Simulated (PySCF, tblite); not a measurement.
# C₄H₈F₂GeSi: geometry, infrared bands and NMR shifts

Wanted: the infrared bands and NMR shifts of C₄H₈F₂GeSi (`FC(F)CC#[C][GeH2][SiH3]`), by calculation.

Computed with tblite 0.8.0 and PySCF 2.14.0, with density-fitted response routines of our own, on a single molecule in the gas phase. Atoms count from 0, in the outputs and in this text.

## (1) The molecule as given

16 atoms, charge 0, multiplicity 1; geometry from: force field or distance geometry start.

Bonds of the start (Å): F0–C1 1.39, C1–F2 1.37, C1–C3 1.52, C3–C4 1.47, C4–C5 1.20, C5–Ge6 1.90, Ge6–Si7 2.32, C1–H8 1.10, C3–H9 1.11, C3–H10 1.12, Ge6–H11 1.56, Ge6–H12 1.54, Si7–H13 1.47, Si7–H14 1.48, Si7–H15 1.48.

## (2) Relaxing the molecule with GFN2-xTB

Job settings and geometry (Å):

```
{"job": {"kind": "relax", "xc": "GFN2-xTB", "basis": "xTB"}, "charge": 0, "multiplicity": 1}
F     -2.004500     1.528500     1.484200
C     -2.714000     0.959300     0.427100
F     -4.054900     1.136500     0.644000
C     -2.406200    -0.531000     0.351600
C     -0.982800    -0.767400     0.095700
C      0.183300    -0.950500    -0.137300
Ge     2.027600    -1.228300    -0.487700
Si     3.141300     0.799600    -0.362300
H     -2.415000     1.451400    -0.511700
H     -3.008100    -0.999700    -0.450000
H     -2.677600    -1.028500     1.318900
H      2.607900    -2.206700     0.573800
H      2.193200    -1.832900    -1.891400
H      4.569700     0.586400    -0.639100
H      2.570200     1.724700    -1.363700
H      2.962100     1.367500     0.989800
```

Started as:

```sh
OMP_NUM_THREADS=1 python probes_run.py task.json out
```

This one command runs all jobs of the session in turn.

The program printed:

```text
step      E/eV     max force
  0    -699.22556    1.374
  1    -699.29248    1.054
  2    -699.29922    2.654
  3    -699.35399    0.477
  4    -699.36603    0.437
  5    -699.38809    0.438
  6    -699.39712    0.404
  7    -699.40725    0.286
  8    -699.41314    0.263
  9    -699.41766    0.192
 10    -699.42029    0.159
 11    -699.42197    0.103
 12    -699.42332    0.112
 13    -699.42472    0.109
 14    -699.42583    0.090
 15    -699.42653    0.057
 16    -699.42696    0.049
 17    -699.42726    0.044
 18    -699.42747    0.043
 19    -699.42764    0.046
 20    -699.42781    0.043
 21    -699.42798    0.052
 22    -699.42820    0.044
 23    -699.42844    0.053
 24    -699.42869    0.049
 25    -699.42886    0.032
 26    -699.42895    0.021
 27    -699.42901    0.021
 28    -699.42906    0.026
 29    -699.42912    0.024
 30    -699.42918    0.019
 31    -699.42923    0.019
 32    -699.42927    0.020
 33    -699.42933    0.021
 34    -699.42938    0.018
 35    -699.42943    0.016
 36    -699.42947    0.019
 37    -699.42953    0.018
 38    -699.42958    0.018
 39    -699.42963    0.019
 40    -699.42968    0.022
 41    -699.42975    0.023
 42    -699.42982    0.028
 43    -699.42990    0.023
 44    -699.42995    0.015
 45    -699.42998    0.011
 46    -699.43000    0.009
```

The steps of the relaxation: (not every step is listed)

| step | energy from step 0 (eV) | largest force (eV/Å) |
| --- | --- | --- |
| 0 | 0.0000 | 1.3738 |
| 1 | -0.0669 | 1.0542 |
| 2 | -0.0737 | 2.6539 |
| 3 | -0.1284 | 0.4768 |
| 4 | -0.1405 | 0.4369 |
| 5 | -0.1625 | 0.4382 |
| 6 | -0.1716 | 0.4035 |
| 7 | -0.1817 | 0.2864 |
| 8 | -0.1876 | 0.2632 |
| 11 | -0.1964 | 0.1033 |
| 14 | -0.2003 | 0.0900 |
| 17 | -0.2017 | 0.0438 |
| 20 | -0.2023 | 0.0434 |
| 23 | -0.2029 | 0.0526 |
| 26 | -0.2034 | 0.0211 |
| 29 | -0.2036 | 0.0243 |
| 32 | -0.2037 | 0.0200 |
| 35 | -0.2039 | 0.0155 |
| 38 | -0.2040 | 0.0183 |
| 41 | -0.2042 | 0.0230 |
| 42 | -0.2043 | 0.0282 |
| 43 | -0.2043 | 0.0227 |
| 44 | -0.2044 | 0.0154 |
| 45 | -0.2044 | 0.0114 |
| 46 | -0.2044 | 0.0092 |

Close pairs (by a distance rule), those that changed most:

| bond | before (Å) | after (Å) | change (Å) |
| --- | --- | --- | --- |
| Ge6–H11 | 1.556 | 1.509 | -0.047 |
| F0–C1 | 1.395 | 1.355 | -0.040 |
| C3–H10 | 1.121 | 1.094 | -0.027 |
| Ge6–H12 | 1.537 | 1.511 | -0.026 |
| Ge6–Si7 | 2.317 | 2.341 | +0.024 |
| Si7–H15 | 1.477 | 1.461 | -0.016 |
| Si7–H14 | 1.478 | 1.463 | -0.015 |
| C3–C4 | 1.465 | 1.452 | -0.013 |

The next job starts from the end point, and lists it.

## (3) Vibrational analysis with GFN2-xTB

Job settings and geometry (Å):

```
{"job": {"kind": "ir", "xc": "GFN2-xTB", "basis": "xTB"}, "charge": 0, "multiplicity": 1}
F     -2.068460     1.503529     1.482938
C     -2.673819     0.924249     0.418661
F     -4.002627     1.153451     0.572681
C     -2.393353    -0.573375     0.372455
C     -0.992642    -0.815399     0.076408
C      0.174687    -0.992770    -0.165210
Ge     2.039671    -1.188856    -0.490670
Si     3.168585     0.857830    -0.356776
H     -2.341847     1.457141    -0.485943
H     -3.029456    -1.017741    -0.397716
H     -2.653413    -1.009968     1.341237
H      2.447628    -2.258603     0.492763
H      2.089411    -1.904777    -1.820383
H      4.592559     0.655806    -0.626644
H      2.627751     1.786817    -1.349560
H      3.007727     1.431609     0.977690
```

The program printed:

```text
mode    cm-1     km/mol
  1       8.8      1.34
  2      15.5      0.55
  3      32.7      1.15
  4      48.3      1.92
  5      88.4      0.48
  6     142.1      4.09
  7     211.0     11.52
  8     284.1      9.14
  9     300.8     30.88
 10     317.6     20.08
 11     339.9     12.67
 12     372.3      3.69
 13     451.0     19.74
 14     473.3     29.04
 15     482.5      2.59
 16     490.6      5.45
 17     562.1     19.93
 18     649.2     30.99
 19     661.8    715.52
 20     779.9    221.87
 21     782.1    321.88
 22     783.3    179.85
 23     867.8     27.14
 24     869.3    123.45
 25    1006.4     25.09
 26    1025.3    186.87
 27    1060.8     20.92
 28    1097.3    106.05
 29    1148.8     28.32
 30    1242.5      3.42
 31    1276.5     20.74
 32    1311.0     42.56
 33    1419.7      8.49
 34    1896.3    373.35
 35    1951.0    522.09
 36    2254.7    145.63
 37    2259.2    385.65
 38    2274.7    328.61
 39    2305.6     70.80
 40    2890.7     35.84
 41    2965.3      8.50
 42    2974.7     10.94
```

The strongest bands and the atoms that carry them (share of the mass-weighted mode):

| cm⁻¹ | km/mol | atoms |
| --- | --- | --- |
| 662 | 715.5 | H12 43 %, H11 37 % |
| 780 | 221.9 | H13 44 %, H15 44 % |
| 782 | 321.9 | H15 43 %, H14 40 % |
| 1025 | 186.9 | C1 56 %, F2 21 % |
| 1896 | 373.4 | H12 60 %, H11 39 % |
| 1951 | 522.1 | H11 60 %, H12 39 % |
| 2259 | 385.6 | H14 55 %, H13 41 % |
| 2275 | 328.6 | H15 93 % |

## (4) Shielding tensors: PBE0/pcSseg-1

The job, as its differences from that of step 3:

```diff
@@ -1,2 +1,2 @@
-{"job": {"kind": "ir", "xc": "GFN2-xTB", "basis": "xTB"}, "charge": 0, "multiplicity": 1}
+{"job": {"kind": "nmr", "xc": "PBE0", "basis": "pcSseg-1"}, "charge": 0, "multiplicity": 1}
 F     -2.068460     1.503529     1.482938
```

Method: GIAO PBE0/pcSseg-1 NMR shielding, non-relativistic, gas phase.

The program printed:

```text
coarse grid: 64928 points
cycle   1  E = -2722.1897859003  dE =  1.941e-01  |g| = 1.115e+00  |ddm| = 4.156e+00
cycle   2  E = -2722.0853020536  dE =  1.045e-01  |g| = 1.342e+00  |ddm| = 1.816e+00
cycle   3  E = -2722.3200558404  dE = -2.348e-01  |g| = 1.956e-01  |ddm| = 1.143e+00
cycle   4  E = -2722.3245177968  dE = -4.462e-03  |g| = 1.193e-01  |ddm| = 2.087e-01
cycle   5  E = -2722.3275799664  dE = -3.062e-03  |g| = 3.043e-02  |ddm| = 9.614e-02
cycle   6  E = -2722.3277669665  dE = -1.870e-04  |g| = 4.337e-03  |ddm| = 2.391e-02
cycle   7  E = -2722.3277697542  dE = -2.788e-06  |g| = 8.043e-04  |ddm| = 4.539e-03
final grid: 135984 points
cycle   8  E = -2722.3277074006  dE = -3.725e-08  |g| = 8.184e-04  |ddm| = 2.898e-03
cycle   9  E = -2722.3277073785  dE =  2.218e-08  |g| = 9.288e-04  |ddm| = 1.450e-03
cycle  10  E = -2722.3277075386  dE = -1.601e-07  |g| = 1.039e-04  |ddm| = 7.540e-04
cycle  11  E = -2722.3277075403  dE = -1.729e-09  |g| = 3.576e-05  |ddm| = 1.049e-04
cycle  12  E = -2722.3277075406  dE = -2.910e-10  |g| = 7.168e-06  |ddm| = 2.856e-05
converged SCF energy = -2722.3277075406

GIAO shielding tensors (ppm)
atom      isotropic    diamagn.    paramagn.     s11        s22        s33       span
  0 F      302.947     476.935    -173.987    208.686    331.769    368.386    159.699
  1 C       64.473     245.789    -181.316     47.092     67.144     79.184     32.092
  2 F      299.995     466.625    -166.630    201.129    333.091    365.764    164.635
  3 C      156.641     252.472     -95.831    139.292    156.259    174.371     35.079
  4 C       77.689     273.778    -196.089    -19.254    -17.933    270.253    289.508
  5 C      100.143     273.479    -173.336     11.738     18.511    270.179    258.441
  6 Ge    1634.182    2757.648   -1123.467   1574.544   1632.787   1695.213    120.669
  7 Si     458.667     879.769    -421.102    453.200    454.622    468.179     14.979
  8 H       25.547      30.518      -4.971     22.968     25.834     27.840      4.872
  9 H       29.015      28.567       0.448     23.727     28.810     34.507     10.780
 10 H       28.749      28.740       0.010     24.556     28.235     33.457      8.902
 11 H       27.477      29.010      -1.533     20.281     22.904     39.245     18.965
 12 H       27.515      29.027      -1.512     20.315     22.902     39.329     19.015
 13 H       28.156      27.670       0.486     24.260     25.481     34.728     10.467
 14 H       28.015      28.665      -0.649     24.325     26.113     33.608      9.282
 15 H       27.981      28.621      -0.640     24.239     26.097     33.608      9.370
```

It took 75 s on 1 thread of Arm Neoverse N1, shared host; peak memory 0.87 GiB.

Shifts follow as δ = σ(reference) − σ, with reference shieldings (ppm) from runs at the same level and on the same kind of geometry: ¹H TMS 31.72, ¹³C TMS 186.9, ²⁹Si TMS 349.2, ¹⁹F CFCl3 170.9, ⁷³Ge GeMe4 1331. The references are single molecules in the gas phase, so shifts against H2O, NH3, PH3, H3PO4 or CFCl3 are not on the usual liquid scales and can be off by tens of ppm. Atoms listed in one row are averaged.

| atoms | environment | σ (ppm) | δ (ppm) |
| --- | --- | --- | --- |
| C1 | sp3 CH bonded to 2 F | 64.5 | 122.5 |
| C4 | alkyne carbon | 77.7 | 109.2 |
| C5 | alkyne carbon | 100.1 | 86.8 |
| C3 | propargylic sp3 CH2 | 156.6 | 30.3 |
| H8 | hydrogen on an sp3 CH bonded to 2 F | 25.55 | 6.17 |
| H11, H12 | hydrogen on a germanium bonded to C, Si | 27.50 | 4.22 |
| H13, H14, H15 | hydrogen on a silicon bonded to Ge | 28.05 | 3.67 |
| H9, H10 | hydrogen on a propargylic sp3 CH2 | 28.88 | 2.84 |
| F0, F2 | fluorine of a CF2 group | 301.5 | -130.5 |
| Ge6 | germanium bonded to C, Si, 2 H | 1634 | -303 |
| Si7 | silicon bonded to Ge, 3 H | 458.7 | -109.5 |

The run also stored atomic charges by several schemes (e):

| atoms | Mulliken | IAO | Hirshfeld | ESP fit |
| --- | --- | --- | --- | --- |
| F0, F2 | -0.30 | -0.30 | -0.11 | -0.24 |
| C1 | 0.51 | 0.46 | 0.16 | 0.48 |
| C3 | -0.21 | -0.31 | -0.07 | -0.32 |
| C4 | -0.15 | -0.04 | -0.05 | 0.04 |
| C5 | -0.35 | -0.31 | -0.17 | -0.32 |
| Ge6 | 0.10 | 0.38 | 0.26 | 0.25 |
| Si7 | 0.39 | 0.33 | 0.24 | 0.17 |

Mayer bond orders: F0–C1 0.97, C1–F2 0.95, C1–C3 1.03, C3–C4 1.03, C4–C5 2.81, C5–Ge6 0.80, Ge6–Si7 0.90.

The fields below are evaluated on a grid from the run's orbitals.

Frontier orbitals at PBE0/pcSseg-1, with the share of their density that lies nearest to each atom:

| orbital | energy (eV) | lies on |
| --- | --- | --- |
| HOMO | -7.82 | C4, C5 about 33 % each; Si7 7 % |
| LUMO | -0.08 | C4, C5 about 19 % each; Ge6 13 %; H13 12 % |

ELF in a plane through or near 8 of the atoms.

Values, 10 rows by 14 columns:
```
0.00 0.00 0.00 0.00 0.00 0.00 0.00 0.00 0.00 0.00 0.00 0.00 0.00 0.00
0.00 0.00 0.00 0.00 0.02 0.02 0.00 0.00 0.00 0.00 0.00 0.00 0.00 0.00
0.00 0.00 0.00 0.01 0.12 0.13 0.05 0.26 0.07 0.01 0.01 0.00 0.00 0.00
0.00 0.00 0.00 0.04 0.31 0.21 0.77 0.78 0.53 0.47 0.54 0.00 0.00 0.00
0.00 0.00 0.05 0.12 0.35 0.46 0.83 0.74 0.58 0.42 0.42 0.00 0.00 0.00
0.00 0.16 1.00 0.87 0.31 0.61 0.26 0.61 0.11 0.86 0.33 0.74 0.03 0.00
0.00 0.23 1.00 0.85 0.81 0.23 0.01 0.05 0.04 0.39 0.73 0.81 0.04 0.00
0.00 0.00 0.38 0.22 0.48 0.17 0.00 0.00 0.02 0.08 0.05 0.33 0.00 0.00
0.00 0.00 0.00 0.01 0.04 0.01 0.00 0.00 0.00 0.00 0.00 0.00 0.00 0.00
0.00 0.00 0.00 0.00 0.00 0.00 0.00 0.00 0.00 0.00 0.00 0.00 0.00 0.00
```
The map spans 14.4 Å across and 9.3 Å up, centred on the molecule. Atoms in the plane (x, y in Å): C1 (2.7, -0.8), F2 (4.1, -1.0), C3 (2.4, 0.7), C4 (1.0, 0.9), C5 (-0.2, 1.0), Ge6 (-2.1, 1.1), Si7 (-3.2, -1.0), H13 (-4.6, -0.8).

log10 of the density (e/Å³) in the same plane.

Values, 10 rows by 14 columns:
```
-4.0 -4.0 -4.0 -4.0 -4.0 -3.9 -4.0 -4.0 -4.0 -4.0 -4.0 -4.0 -4.0 -4.0
-4.0 -4.0 -4.0 -3.2 -2.5 -2.4 -2.9 -3.1 -3.5 -3.9 -4.0 -4.0 -4.0 -4.0
-4.0 -4.0 -3.8 -2.5 -1.5 -1.4 -1.8 -1.7 -2.1 -2.4 -2.6 -3.8 -4.0 -4.0
-4.0 -4.0 -3.2 -1.9 -0.6  0.2 -0.4 -0.2 -0.6 -0.7 -1.1 -2.8 -4.0 -4.0
-4.0 -3.3 -2.2 -1.4 -0.3  0.9  0.1  0.4  0.3  1.1 -0.6 -2.2 -4.0 -4.0
-4.0 -2.5 -0.8 -0.4 -0.2 -0.7 -1.2 -0.9 -0.9  0.2 -0.2 -0.3 -2.3 -4.0
-4.0 -2.4 -0.5 -0.2  1.5 -1.0 -2.2 -2.1 -1.2  0.2  0.3  0.4 -1.9 -4.0
-4.0 -3.0 -1.9 -1.2 -0.7 -1.5 -2.8 -3.5 -1.8 -1.0 -1.3 -1.3 -3.1 -4.0
-4.0 -4.0 -3.2 -2.5 -2.1 -2.6 -3.5 -4.0 -3.4 -2.8 -3.3 -4.0 -4.0 -4.0
-4.0 -4.0 -4.0 -3.9 -3.5 -3.9 -4.0 -4.0 -4.0 -4.0 -4.0 -4.0 -4.0 -4.0
```
The map spans 14.4 Å across and 9.3 Å up, centred on the molecule. Atoms in the plane (x, y in Å): C1 (2.7, -0.8), F2 (4.1, -1.0), C3 (2.4, 0.7), C4 (1.0, 0.9), C5 (-0.2, 1.0), Ge6 (-2.1, 1.1), Si7 (-3.2, -1.0), H13 (-4.6, -0.8).

On the surface of density 0.002 e/bohr³ the electrostatic potential runs from -0.83 V near F0 to 1.22 V near H8.

## (5) Results

```
                                                                 quantity                         value
                                strongest single infrared mode (GFN2-xTB)          662 cm⁻¹, 716 km/mol
                                             zero-point energy (GFN2-xTB)                 60.6 kcal/mol
                                   ¹³C shifts against TMS (PBE0/pcSseg-1)  122.5, 109.2, 86.8, 30.3 ppm
   ¹H shifts against TMS (PBE0/pcSseg-1, means over atoms taken as alike)    6.17, 4.22, 3.67, 2.84 ppm
¹⁹F shifts against CFCl3 (PBE0/pcSseg-1, means over atoms taken as alike)                    -130.5 ppm
                                ⁷³Ge shifts against GeMe4 (PBE0/pcSseg-1)                      -303 ppm
                                  ²⁹Si shifts against TMS (PBE0/pcSseg-1)                    -109.5 ppm
                                    surface potential, least and greatest            -0.83 V and 1.22 V
```

The optimisation took 46 steps and gained 0.204 eV; among the close pairs (by a distance rule), Ge6–H11 changed most, from 1.556 to 1.509 Å. No mode is imaginary among the 42: a minimum at this level. The strongest single mode, at 662 cm⁻¹, moves mainly H12 and H11. Unscaled tight-binding wavenumbers are off by several per cent, some by more. Its intensities can rank the bands wrongly. The most deshielded hydrogen is H8 (hydrogen on an sp3 CH bonded to 2 F), at 6.17 ppm: its carbon carries F, which withdraws density. At PBE0/pcSseg-1: The largest span, 290 ppm, is at C4, where the paramagnetic term is -196 ppm. Spin-orbit coupling is left out, which matters for shieldings and couplings at and beside the heavy atoms.
